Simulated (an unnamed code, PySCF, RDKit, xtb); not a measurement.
# C8H11N: which of the isomers drawn lies lowest?, part 2 of 3

A sample of isomers of C8H11N is drawn. Aim: find which of them has the lowest free energy at 298.15 K, then its properties. The sample is small against all isomers, and the most stable one of this formula need not be in it.

xtb, the unnamed code and PySCF; isolated molecules. The steps go on from the part before.

## 6. Ranking at B3LYP/def2-SVP

```
label     spin  r2SCAN-D4/def2-SVP (kcal/mol)  B3LYP/def2-SVP, relaxed (kcal/mol)  time
c841a  singlet                            0.0                                 0.0  24 s
c433a  singlet                            7.5                                 7.9  55 s
c096a  singlet                            5.1                                 8.7  23 s
c944b  singlet                           24.9                                22.9  40 s
c858a  singlet                           26.1                                29.1  35 s
c424a  singlet                           33.4                                30.9  58 s
c077a  singlet                           39.4                                42.2  24 s
```

c841a: Some bond lengths: C1–C2 1.525 Å, C3–C4 1.415 Å, C4–C5 1.392 Å, C5–C6 1.401 Å, C6–C7 1.396 Å, C3–C8 1.412 Å, C7–C8 1.398 Å, C2–N9 1.447 Å, C3–N9 1.384 Å, C1–H10 1.102 Å, C1–H11 1.103 Å, C1–H12 1.100 Å, C2–H13 1.111 Å, C2–H14 1.105 Å, N9–H15 1.013 Å, C4–H16 1.094 Å. Some angles: C1–C2–N9 110.9°, C3–C4–C5 121.0°, C4–C3–C8 117.9°, C4–C3–N9 119.7°, C8–C3–N9 122.3°, C4–C5–C6 120.8°, C5–C6–C7 118.7°, C6–C7–C8 121.2°, C3–C8–C7 120.4°, C2–N9–C3 123.6°.

c433a: Some bond lengths: C3–C4 1.418 Å, C4–C5 1.395 Å, C5–C6 1.398 Å, C6–C7 1.398 Å, C3–C8 1.418 Å, C7–C8 1.395 Å, C1–N9 1.447 Å, C2–N9 1.447 Å, C3–N9 1.386 Å, C1–H10 1.107 Å, C1–H11 1.107 Å, C1–H12 1.098 Å, C2–H13 1.107 Å, C2–H14 1.107 Å, C2–H15 1.098 Å, C4–H16 1.089 Å. Some angles: C3–C4–C5 120.9°, C4–C3–C8 117.3°, C4–C3–N9 121.3°, C8–C3–N9 121.3°, C4–C5–C6 121.2°, C5–C6–C7 118.4°, C6–C7–C8 121.2°, C3–C8–C7 120.9°, C1–N9–C2 119.9°, C1–N9–C3 120.1°.

c096a: Some bond lengths: C1–C2 1.538 Å, C2–C3 1.561 Å, C3–C4 1.547 Å, C5–C6 1.388 Å, C6–C7 1.430 Å, C2–C8 1.508 Å, C7–C8 1.385 Å, C4–N9 1.454 Å, C5–N9 1.371 Å, C8–N9 1.372 Å, C1–H10 1.102 Å, C1–H11 1.103 Å, C1–H12 1.101 Å, C2–H13 1.103 Å, C3–H14 1.100 Å, C3–H15 1.101 Å. Some angles: C1–C2–C3 113.3°, C1–C2–C8 113.1°, C3–C2–C8 101.2°, C2–C3–C4 105.9°, C3–C4–N9 101.9°, C5–C6–C7 108.0°, C6–C5–N9 107.0°, C6–C7–C8 106.5°, C2–C8–C7 141.6°, C2–C8–N9 110.2°.

c944b: Some bond lengths: C1–C2 1.501 Å, C2–C3 1.340 Å, C3–C4 1.526 Å, C4–C5 1.540 Å, C5–C6 1.548 Å, C6–C7 1.463 Å, C3–C8 1.521 Å, C6–C8 1.548 Å, C7–N9 1.159 Å, C1–H10 1.105 Å, C1–H11 1.100 Å, C1–H12 1.105 Å, C2–H13 1.098 Å, C4–H14 1.101 Å, C4–H15 1.105 Å, C5–H16 1.100 Å. Some angles: C1–C2–C3 126.4°, C2–C3–C4 126.8°, C2–C3–C8 124.6°, C4–C3–C8 108.6°, C3–C4–C5 105.2°, C4–C5–C6 103.4°, C5–C6–C7 114.4°, C5–C6–C8 102.9°, C7–C6–C8 114.6°, C6–C7–N9 179.4°.

## 7. Vibrations and thermal terms

The lowest few in one piece go on as finalists (c077a drops out). In this search the thermal terms come from GFN2-xTB at its own nearest minimum. The first, c841a:

start.xyz

```xyz
20
c841a
C      1.143341    -1.747634    -2.568534
C      1.398962    -1.150399    -1.189305
C      0.197552     0.249708     0.490815
C     -1.033786     0.766853     0.956939
C     -1.112509     1.443810     2.170577
C      0.027857     1.631901     2.962182
C      1.247178     1.121963     2.511629
C      1.341141     0.435602     1.297630
N      0.252467    -0.394255    -0.732797
H      0.922584    -0.959101    -3.305528
H      0.289288    -2.445993    -2.549043
H      2.022294    -2.309843    -2.917818
H      1.668448    -1.957801    -0.475200
H      2.278202    -0.483394    -1.240105
H     -0.642464    -0.692674    -1.102842
H     -1.932574     0.633332     0.346799
H     -2.079648     1.830904     2.503544
H     -0.036631     2.164184     3.913715
H      2.149479     1.253090     3.115741
H      2.308413     0.045478     0.978597
```

On the command line:

```
$ xtb start.xyz --gfn 2 --ohess tight
```

What it wrote, shortened:

```text
[...]
         ::                     SUMMARY                     ::
         :::::::::::::::::::::::::::::::::::::::::::::::::::::
         :: total energy             -25.647914826038 Eh    ::
         :: gradient norm              0.000295886396 Eh/a0 ::
         :: HOMO-LUMO gap              3.775624533916 eV    ::
         ::.................................................::
         :: SCC energy               -26.090753904100 Eh    ::
         :: -> isotropic ES            0.008388239203 Eh    ::
         :: -> anisotropic ES          0.006765414657 Eh    ::
         :: -> anisotropic XC          0.016913037891 Eh    ::
         :: -> dispersion             -0.014877701927 Eh    ::
         :: repulsion energy           0.442839078061 Eh    ::
         :: add. restraining           0.000000000000 Eh    ::
         :: total charge              -0.000000000000 e     ::
         :::::::::::::::::::::::::::::::::::::::::::::::::::::
[...]
          | TOTAL ENERGY              -25.647914826038 Eh   |
          | TOTAL ENTHALPY            -25.469046570764 Eh   |
          | TOTAL FREE ENERGY         -25.512492052228 Eh   |
          | GRADIENT NORM               0.000295892524 Eh/α |
[...]
```

## 8. Thermal terms of the finalists

As xtb prints them, at 298.15 K, with its own treatment of low modes:

```
label                 SMILES     spin  lowest mode (cm⁻¹)  zero-point (kcal/mol)  G − E (kcal/mol)
c841a            CCNc1ccccc1  singlet                  51                  106.1              85.0
c433a          CN(C)c1ccccc1  singlet                 81i                  105.5              85.2
c096a     C[C@@H]1CCn2cccc21  singlet                  98                  107.8              87.6
c944b  C/C=C1\CC[C@H](C#N)C1  singlet                  50                  106.0              84.3
c858a          Cn1cccc1C1CC1  singlet                  43                  106.3              85.2
c424a       C=C/N=C1/C=CCCC1  singlet                  43                  105.3              84.0
```

c433a keeps an imaginary mode, so the thermal terms were not taken at a true minimum.

## 9. Energies at the top level

Each finalist gets a single point at PBE0-D4/def2-TZVP.

c841a, PBE0-D4/def2-TZVP:

input.yaml

```yaml
basis:
  gaussian:
    orbitals: def2-TZVP
crystal:
  periodic: [false, false, false]
  atoms:
    - symbol: C
      position_ang: [1.143341, -1.747634, -2.568534]
    - symbol: C
      position_ang: [1.398962, -1.150399, -1.189305]
    - symbol: C
      position_ang: [0.197552, 0.249708, 0.490815]
    - symbol: C
      position_ang: [-1.033786, 0.766853, 0.956939]
    - symbol: C
      position_ang: [-1.112509, 1.443810, 2.170577]
    - symbol: C
      position_ang: [0.027857, 1.631901, 2.962182]
    - symbol: C
      position_ang: [1.247178, 1.121963, 2.511629]
    - symbol: C
      position_ang: [1.341141, 0.435602, 1.297630]
    - symbol: "N"
      position_ang: [0.252467, -0.394255, -0.732797]
    - symbol: H
      position_ang: [0.922584, -0.959101, -3.305528]
    - symbol: H
      position_ang: [0.289288, -2.445993, -2.549043]
    - symbol: H
      position_ang: [2.022294, -2.309843, -2.917818]
    - symbol: H
      position_ang: [1.668448, -1.957801, -0.475200]
    - symbol: H
      position_ang: [2.278202, -0.483394, -1.240105]
    - symbol: H
      position_ang: [-0.642464, -0.692674, -1.102842]
    - symbol: H
      position_ang: [-1.932574, 0.633332, 0.346799]
    - symbol: H
      position_ang: [-2.079648, 1.830904, 2.503544]
    - symbol: H
      position_ang: [-0.036631, 2.164184, 3.913715]
    - symbol: H
      position_ang: [2.149479, 1.253090, 3.115741]
    - symbol: H
      position_ang: [2.308413, 0.045478, 0.978597]
hamiltonian:
  xc: {name: PBE0}
  dispersion: d4
```

On the command line:

```
$ dft run input.yaml --threads 4 --pin off --max-ram 8700MiB --events-out events.jsonl --progress --plain --runs-dir runs
```

What it wrote, shortened:

```text
Warning: RAYON_NUM_THREADS=4 ignored (pool sized by the plan → 4); use --threads N
Functional definition: PBE0
  name "PBE0"
[...]
2079 factors; their error is unknown
[...]
mean field -9957.04494724 eV, -365.9146526838 hartree, gradient 5.6e-5 eV, S^2 0.000000; 0 other end points of the search recorded, 0 dependent functions left out
reference -9957.04498749 eV, -365.9146541629 hartree; 33, 33 occupied and 312, 312 virtual orbitals, 2079 factors
Total energy: -9957.48190517 eV, -365.9307105914 hartree
```

Wall time 5.1 s (4 threads of AMD EPYC 7R43 (Zen 3), shared host); peak memory 0.98 GiB.

## 10. c433a at PBE0-D4/def2-TZVP

input.yaml

```yaml
basis:
  gaussian:
    orbitals: def2-TZVP
crystal:
  periodic: [false, false, false]
  atoms:
    - {symbol: C, position_ang: [0.128767, 0.882528, 1.749282]}
    - {symbol: C, position_ang: [-1.912607, -0.472143, 1.229490]}
    - {symbol: C, position_ang: [0.226421, -0.958391, 0.129829]}
    - {symbol: C, position_ang: [1.604113, -0.709640, -0.094751]}
    - {symbol: C, position_ang: [2.334554, -1.483933, -0.996084]}
    - {symbol: C, position_ang: [1.735542, -2.527930, -1.706429]}
    - {symbol: C, position_ang: [0.377757, -2.782432, -1.494385]}
    - {symbol: C, position_ang: [-0.369742, -2.019712, -0.597168]}
    - {symbol: "N", position_ang: [-0.507799, -0.194762, 1.023192]}
    - {symbol: H, position_ang: [0.540243, 1.658355, 1.075974]}
    - {symbol: H, position_ang: [0.960034, 0.526162, 2.386824]}
    - {symbol: H, position_ang: [-0.607350, 1.367280, 2.403673]}
    - {symbol: H, position_ang: [-2.087339, -1.496079, 1.610897]}
    - {symbol: H, position_ang: [-2.504127, -0.361944, 0.300770]}
    - {symbol: H, position_ang: [-2.319462, 0.231114, 1.967716]}
    - {symbol: H, position_ang: [2.112658, 0.093869, 0.436886]}
    - {symbol: H, position_ang: [3.395476, -1.261777, -1.142533]}
    - {symbol: H, position_ang: [2.314126, -3.129490, -2.410847]}
    - {symbol: H, position_ang: [-0.117217, -3.593164, -2.036672]}
    - {symbol: H, position_ang: [-1.425299, -2.254056, -0.463897]}
hamiltonian:
  xc: {name: PBE0}
  dispersion: d4
```

On the command line:

```
$ dft run input.yaml --threads 4 --pin off --max-ram 8700MiB --events-out events.jsonl --progress --plain --runs-dir runs
```

What it wrote, shortened:

```text
Warning: RAYON_NUM_THREADS=4 ignored (pool sized by the plan → 4); use --threads N
Functional definition: PBE0
  name "PBE0"
[...]
2079 factors; their error is unknown
[...]
mean field -9956.65459779 eV, -365.9003076061 hartree, gradient 2.2e-5 eV, S^2 0.000000; 0 other end points of the search recorded, 0 dependent functions left out
reference -9956.65463808 eV, -365.9003090865 hartree; 33, 33 occupied and 312, 312 virtual orbitals, 2079 factors
Total energy: -9957.12063972 eV, -365.9174343309 hartree
```

It took 5.4 s on 4 threads of AMD EPYC 7R43 (Zen 3), shared host; peak memory 1 GiB.

## 11. Putting it together

Energies in kcal/mol from c841a; G adds the thermal terms to the PBE0-D4/def2-TZVP energy. The columns left of the relaxed level are at the tight-binding geometries.

```
label                 SMILES     spin  GFN2-xTB  HF/STO-3G  r2SCAN-D4/def2-SVP  B3LYP/def2-SVP  PBE0-D4/def2-TZVP     G  share at equilibrium
c841a            CCNc1ccccc1  singlet       0.0        0.0                 0.0             0.0                0.0   0.0               100.0 %
c096a     C[C@@H]1CCn2cccc21  singlet     -16.9      -20.3                 5.1             8.7                3.0   5.6               < 0.1 %
c433a          CN(C)c1ccccc1  singlet       1.1        5.9                 7.5             7.9                8.3   8.6               < 0.1 %
c944b  C/C=C1\CC[C@H](C#N)C1  singlet      20.2      -10.0                24.9            22.9               19.7  19.0               < 0.1 %
c858a          Cn1cccc1C1CC1  singlet       5.6       20.0                26.1            29.1               24.7  24.9               < 0.1 %
c424a       C=C/N=C1/C=CCCC1  singlet      26.2       35.9                33.4            30.9               30.3  29.4               < 0.1 %
```

Lowest found: c841a, `CCNc1ccccc1`, a singlet. Some bond lengths: C1–C2 1.525 Å, C3–C4 1.415 Å, C4–C5 1.392 Å, C5–C6 1.401 Å, C6–C7 1.396 Å, C3–C8 1.412 Å, C7–C8 1.398 Å, C2–N9 1.447 Å, C3–N9 1.384 Å, C1–H10 1.102 Å, C1–H11 1.103 Å, C1–H12 1.100 Å, C2–H13 1.111 Å, C2–H14 1.105 Å, N9–H15 1.013 Å, C4–H16 1.094 Å. Some angles: C1–C2–N9 110.9°, C3–C4–C5 121.0°, C4–C3–C8 117.9°, C4–C3–N9 119.7°, C8–C3–N9 122.3°, C4–C5–C6 120.8°, C5–C6–C7 118.7°, C6–C7–C8 121.2°, C3–C8–C7 120.4°, C2–N9–C3 123.6°.

```xyz
20

C     1.1433   -1.7476   -2.5685
C     1.3990   -1.1504   -1.1893
C     0.1976    0.2497    0.4908
C    -1.0338    0.7669    0.9569
C    -1.1125    1.4438    2.1706
C     0.0279    1.6319    2.9622
C     1.2472    1.1220    2.5116
C     1.3411    0.4356    1.2976
N     0.2525   -0.3943   -0.7328
H     0.9226   -0.9591   -3.3055
H     0.2893   -2.4460   -2.5490
H     2.0223   -2.3098   -2.9178
H     1.6684   -1.9578   -0.4752
H     2.2782   -0.4834   -1.2401
H    -0.6425   -0.6927   -1.1028
H    -1.9326    0.6333    0.3468
H    -2.0796    1.8309    2.5035
H    -0.0366    2.1642    3.9137
H     2.1495    1.2531    3.1157
H     2.3084    0.0455    0.9786
```

## 12. Density, orbitals and dipole (PBE0/def2-SVPD)

input.yaml

```yaml
crystal:
  periodic: [false, false, false]
  atoms:
    - symbol: C
      position_ang: [1.143341, -1.747634, -2.568534]
    - symbol: C
      position_ang: [1.398962, -1.150399, -1.189305]
    - symbol: C
      position_ang: [0.197552, 0.249708, 0.490815]
    - symbol: C
      position_ang: [-1.033786, 0.766853, 0.956939]
    - symbol: C
      position_ang: [-1.112509, 1.443810, 2.170577]
    - symbol: C
      position_ang: [0.027857, 1.631901, 2.962182]
    - symbol: C
      position_ang: [1.247178, 1.121963, 2.511629]
    - symbol: C
      position_ang: [1.341141, 0.435602, 1.297630]
    - symbol: N
      position_ang: [0.252467, -0.394255, -0.732797]
    - symbol: H
      position_ang: [0.922584, -0.959101, -3.305528]
    - symbol: H
      position_ang: [0.289288, -2.445993, -2.549043]
    - symbol: H
      position_ang: [2.022294, -2.309843, -2.917818]
    - symbol: H
      position_ang: [1.668448, -1.957801, -0.475200]
    - symbol: H
      position_ang: [2.278202, -0.483394, -1.240105]
    - symbol: H
      position_ang: [-0.642464, -0.692674, -1.102842]
    - symbol: H
      position_ang: [-1.932574, 0.633332, 0.346799]
    - symbol: H
      position_ang: [-2.079648, 1.830904, 2.503544]
    - symbol: H
      position_ang: [-0.036631, 2.164184, 3.913715]
    - symbol: H
      position_ang: [2.149479, 1.253090, 3.115741]
    - symbol: H
      position_ang: [2.308413, 0.045478, 0.978597]
basis:
  gaussian: {orbitals: def2-SVPD}
hamiltonian: {xc: pbe0}
output: {forces: true, orbitals: {seedname: orbitals}}
```

On the command line:

```
$ dft run input.yaml --threads 4 --pin off --max-ram 8700MiB --events-out events.jsonl --progress --plain --runs-dir runs
```

What it wrote, shortened:

```text
Warning: RAYON_NUM_THREADS=4 ignored (pool sized by the plan → 4); use --threads N
Functional definition: PBE0
  name "PBE0"
[...]
2231 factors; their error is unknown
[...]
mean field -9947.06085480 eV, -365.5477440541 hartree, gradient 5.2e-5 eV, S^2 0.000000; 0 other end points of the search recorded, 0 dependent functions left out
[...]
reference -9947.06089601 eV, -365.5477455684 hartree; 33, 33 occupied and 235, 235 virtual orbitals, 2231 factors
[...]
Atom 15 at    -1.932574     0.633332     0.346799 Å, force     0.040097     0.004423     0.027661 eV/Å
Atom 16 at    -2.079648     1.830904     2.503544 Å, force     0.049015    -0.018699    -0.018887 eV/Å
Atom 17 at    -0.036631     2.164184     3.913715 Å, force     0.003860    -0.027942    -0.051427 eV/Å
Atom 18 at     2.149479     1.253090     3.115741 Å, force    -0.045529    -0.005069    -0.033537 eV/Å
Atom 19 at     2.308413     0.045478     0.978597 Å, force    -0.032471    -0.002800    -0.005607 eV/Å
Dipole moment:     0.008566    -0.286214    -0.319456 e Å
```

It took 7.8 s on 4 threads of AMD EPYC 7R43 (Zen 3), shared host; peak memory 1.1 GiB.

## 13. Electronic excitations (TD-PBE0/def2-SVPD)

An in-house driver calls PySCF's response routines at TD-PBE0/def2-SVPD; it has no typed input.

What it wrote:

```text
coarse grid: 16576 points
cycle   1  E = -365.4453583038  dE =  1.170e+00  |g| = 4.143e-01  |ddm| = 2.202e+01
cycle   2  E = -365.4364428587  dE =  8.915e-03  |g| = 4.669e-01  |ddm| = 7.956e+00
cycle   3  E = -365.4944216313  dE = -5.798e-02  |g| = 7.910e-02  |ddm| = 3.371e+00
cycle   4  E = -365.4955393280  dE = -1.118e-03  |g| = 4.621e-02  |ddm| = 3.368e-01
cycle   5  E = -365.4961316972  dE = -5.924e-04  |g| = 5.497e-03  |ddm| = 2.560e-01
cycle   6  E = -365.4961392922  dE = -7.595e-06  |g| = 1.815e-03  |ddm| = 4.162e-02
final grid: 159752 points
cycle   7  E = -365.5477884860  dE = -5.989e-05  |g| = 8.564e-03  |ddm| = 3.959e-01
cycle   8  E = -365.5477840630  dE =  4.423e-06  |g| = 9.520e-03  |ddm| = 1.575e-01
cycle   9  E = -365.5478084825  dE = -2.442e-05  |g| = 1.180e-03  |ddm| = 8.319e-02
cycle  10  E = -365.5478088379  dE = -3.554e-07  |g| = 4.394e-04  |ddm| = 4.874e-03
cycle  11  E = -365.5478088907  dE = -5.279e-08  |g| = 8.095e-05  |ddm| = 3.023e-03
cycle  12  E = -365.5478088916  dE = -9.458e-10  |g| = 5.238e-05  |ddm| = 4.613e-04
cycle  13  E = -365.5478088923  dE = -6.536e-10  |g| = 4.830e-06  |ddm| = 1.462e-04
converged SCF energy = -365.5478088923

Static polarisability (au): isotropic 106.818, principal 67.577 106.237 146.641

Singlet excitations
state   eV       nm        f      main configurations
  1   4.6216    268.3   0.03932   H->L 0.91
  2   5.3412    232.1   0.02282   H->L+2 0.85
  3   5.4064    229.3   0.22703   H->L+1 0.80, H-1->L 0.09
  4   5.7761    214.7   0.01052   H->L+3 0.92
  5   5.9100    209.8   0.00081   H->L+4 0.92
  6   6.5231    190.1   0.09631   H-1->L+1 0.45, H->L+5 0.27, H-2->L 0.16
  7   6.5366    189.7   0.07110   H->L+5 0.67, H-1->L+1 0.17
  8   6.6712    185.8   0.50808   H-1->L 0.73

Triplet excitations (Tamm-Dancoff, eV): 3.7141 3.8507 4.5152
```

The roots found:

```
excited state  energy (eV)  strength
            1        4.622    0.0393
            2        5.341    0.0228
            3        5.406    0.2270
            4        5.776    0.0105
            5        5.910    0.0008
            6        6.523    0.0963
            7        6.537    0.0711
            8        6.671    0.5081
```

## 14. NMR shieldings (GIAO PBE0/pcSseg-1)

An in-house driver calls PySCF's response routines at GIAO PBE0/pcSseg-1; it has no typed input.

What it wrote:

```text
coarse grid: 16576 points
cycle   1  E = -365.6352636077  dE =  1.261e+00  |g| = 4.284e-01  |ddm| = 4.167e+00
cycle   2  E = -365.6297377544  dE =  5.526e-03  |g| = 4.697e-01  |ddm| = 1.019e+00
cycle   3  E = -365.6862267675  dE = -5.649e-02  |g| = 8.074e-02  |ddm| = 4.849e-01
cycle   4  E = -365.6874458000  dE = -1.219e-03  |g| = 4.401e-02  |ddm| = 1.219e-01
cycle   5  E = -365.6879734527  dE = -5.277e-04  |g| = 5.464e-03  |ddm| = 5.182e-02
cycle   6  E = -365.6879802619  dE = -6.809e-06  |g| = 2.136e-03  |ddm| = 6.997e-03
final grid: 159752 points
cycle   7  E = -365.7406606167  dE = -5.108e-05  |g| = 8.996e-03  |ddm| = 5.057e-02
cycle   8  E = -365.7406567616  dE =  3.855e-06  |g| = 9.885e-03  |ddm| = 1.803e-02
cycle   9  E = -365.7406817059  dE = -2.494e-05  |g| = 1.119e-03  |ddm| = 9.478e-03
cycle  10  E = -365.7406820220  dE = -3.161e-07  |g| = 4.022e-04  |ddm| = 1.515e-03
cycle  11  E = -365.7406820645  dE = -4.251e-08  |g| = 9.255e-05  |ddm| = 4.190e-04
cycle  12  E = -365.7406820662  dE = -1.697e-09  |g| = 3.916e-05  |ddm| = 1.177e-04
cycle  13  E = -365.7406820666  dE = -3.439e-10  |g| = 7.755e-06  |ddm| = 4.065e-05
converged SCF energy = -365.7406820666

GIAO shielding tensors (ppm)
atom      isotropic    diamagn.    paramagn.     s11        s22        s33       span
  0 C      167.835     245.345     -77.511    153.124    164.781    185.599     32.475
  1 C      145.011     244.532     -99.521    127.870    141.303    165.861     37.991
  2 C       31.106     252.734    -221.627    -54.246      0.451    147.115    201.361
  3 C       66.053     254.913    -188.861    -22.736     63.453    157.441    180.177
  4 C       48.890     252.793    -203.904    -63.183     37.674    172.178    235.362
  5 C       62.318     254.455    -192.137    -42.205     54.842    174.318    216.523
  6 C       48.214     252.440    -204.226    -65.006     36.695    172.953    237.958
  7 C       71.395     253.909    -182.514    -20.408     60.165    174.428    194.837
  8 N      170.571     329.357    -158.786    131.321    137.962    242.429    111.108
  9 H       29.798      28.579       1.219     26.055     27.613     35.727      9.671
 10 H       30.076      28.935       1.141     26.039     28.307     35.883      9.844
 11 H       29.830      25.843       3.987     25.231     27.311     36.949     11.717
 12 H       28.426      30.807      -2.382     23.948     27.635     33.695      9.747
 13 H       28.224      31.110      -2.886     23.092     28.414     33.166     10.073
 14 H       28.593      38.750     -10.157     19.441     31.569     34.770     15.329
 15 H       24.734      33.670      -8.937     20.632     24.414     29.155      8.524
 16 H       24.022      29.630      -5.608     20.777     24.544     26.744      5.968
 17 H       24.502      28.369      -3.867     21.392     25.616     26.498      5.106
 18 H       23.940      28.790      -4.850     20.679     24.215     26.928      6.249
 19 H       24.813      33.099      -8.286     20.209     24.088     30.142      9.933
```

Isotropic shieldings, averaged over atoms that the bond graph makes equivalent (absolute, not shifts):

```
        atoms  shielding (ppm)
           C1            167.8
           C2            145.0
           C3             31.1
       C4, C8             68.7
       C5, C7             48.6
           C6             62.3
           N9            170.6
H10, H11, H12            29.90
     H13, H14            28.32
          H15            28.59
     H16, H20            24.77
     H17, H19            23.98
          H18            24.50
```

[end of part 2 of 3]
